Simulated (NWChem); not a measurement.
|  | SMILES | formula | geometry optimised at |
|---|---|---|---|
| A | [I][Pb][Br] | PbIBr, singlet | PBE-D3(BJ)/def2-SVP |
| B | OCCO | C2H6O2 | PBE0/def2-SVP |
| C | C#C[SiH3] | C2H4Si | PBE0/def2-SVP |
| D | [Ga]([CH3])([CH3])[CH3] | C3H9Ga | PBE0/def2-SVP |

### Question
Rank by dipole moment, lowest first, as NWChem gives it at KT2/def2-SVP; def2 core potentials past Kr. Flexible species stand in one conformer each, which need not be the lowest.

### Answer
D (0.00 D), C (0.35 D), B (2.40 D), A (3.68 D)
